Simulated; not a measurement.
# LaO2 (CdI2 type): equation of state

The task here is to estimate one member of a computed series from the others.

Computed with an electronic-structure code (DFT PBE, scalar-relativistic, plane waves, PAW, unless a step's input says otherwise).

1 further run of the same task is left out (set aside as unsound or not needed). Runs told in other sessions of the task aren't counted.

### The structure to begin with

The structure is trigonal, space group P-3m1 (No. 164). The conventional cell has a = 3.850 Å, b = 3.850 Å, c = 4.171 Å, α = 90.00°, β = 90.00°, γ = 120.00°. Around La (site symmetry -3m) lie 6 O at 2.42 Å. Around O (site symmetry 3m) lie 3 La at 2.42 Å.

As a file:

```
La O
1.0
     3.84995    0.00000    0.00000
    -1.92498    3.33415    0.00000
     0.00000    0.00000    4.17077
La O
1 2
Direct
  0.00000 0.00000 0.00000
  0.33333 0.66667 0.22772
  0.66667 0.33333 0.77228
```

This cell comes from an earlier session at PBE: 17.846 Å³/atom at 0.01 GPa, on a 12×12×6 mesh.

Volume factors to run: 0.980, 1.020, 0.960, 1.040, 1.070, 1.100, 0.945.

Set-up of the first run:

input.yaml reads:

```yaml
crystal:
  lattice:
    - [3.824110828, 0.0, 0.0]
    - [-1.912055414, 3.311777124, 0.0]
    - [0.0, 0.0, 4.1427728633]
  atoms:
    - { symbol: La, position: [0.0, 0.0, 0.0] }
    - { symbol: O, position: [0.3333333333, 0.6666666667, 0.2277213421] }
    - { symbol: O, position: [0.6666666667, 0.3333333333, 0.7722786579] }
basis:
  ecutwfc: 420
  ecutrho_ratio: 4
kpoints:
  mp_grid: { grid: [12, 12, 6] }
hamiltonian:
  xc: pbe
scf:
  occupations: { method: gaussian, width: 0.05 }
output:
  forces: true
  stress: true
  eigenvalues: true
relax:
  f_tol: 0.01
  max_steps: 40
  cell: { stress_tol: 0.1, fix: [volume] }
```

Run with:

```
dft run input.yaml --threads 2 --pin off --max-ram 2662MiB --backend cpu --events-out ev --progress --plain --runs-dir out
```

Steps of the session up to this table: At 0.980 of the relaxed volume; Scaling the volume by 1.020; Scaling the volume by 0.960; Volume × 1.040; Scaling the volume by 1.070; Volume × 1.100; Volume × 0.945.

One table of the session follows, with a row left open; its other results are not shown here.

It belongs to the step «Energy and pressure against volume». 

```
volume (Å³/atom)  energy (meV/atom)  pressure (GPa)
          16.864               3.75            1.42
          17.132                  ?               ?
          17.489               0.40            0.44
          17.846               0.00            0.01
          18.203               0.38           -0.31
          18.560               1.32           -0.51
          19.095               3.26           -0.69
          19.630               5.42           -0.70
```

Estimate the missing values for volume (Å³/atom) = 17.132.

Worked estimate for «energy (meV/atom)». A straight line through the neighbours (16.864, 3.75) and (17.489, 0.40) gives 3.75 + (0.40 − 3.75) × (17.132 − 16.864) / (17.489 − 16.864) = 2.31; a parabola fitted to 3 rows on both sides gives 1.90.

**Answer.** energy (meV/atom): 1.85; pressure (GPa): 0.95. In «energy (meV/atom)» the line misses by +0.46 and the parabola by +0.05.

Wall-clock times with 3 atoms in the input, where recorded: PBE fixed-volume relaxation (7 runs), 9.9 to 12 s each; PBE single point, 18 s. They ran on 2 threads of Arm Neoverse V2. The times give a sense of scale, and aren't a controlled comparison. The hosts were shared, and the program was a development build.
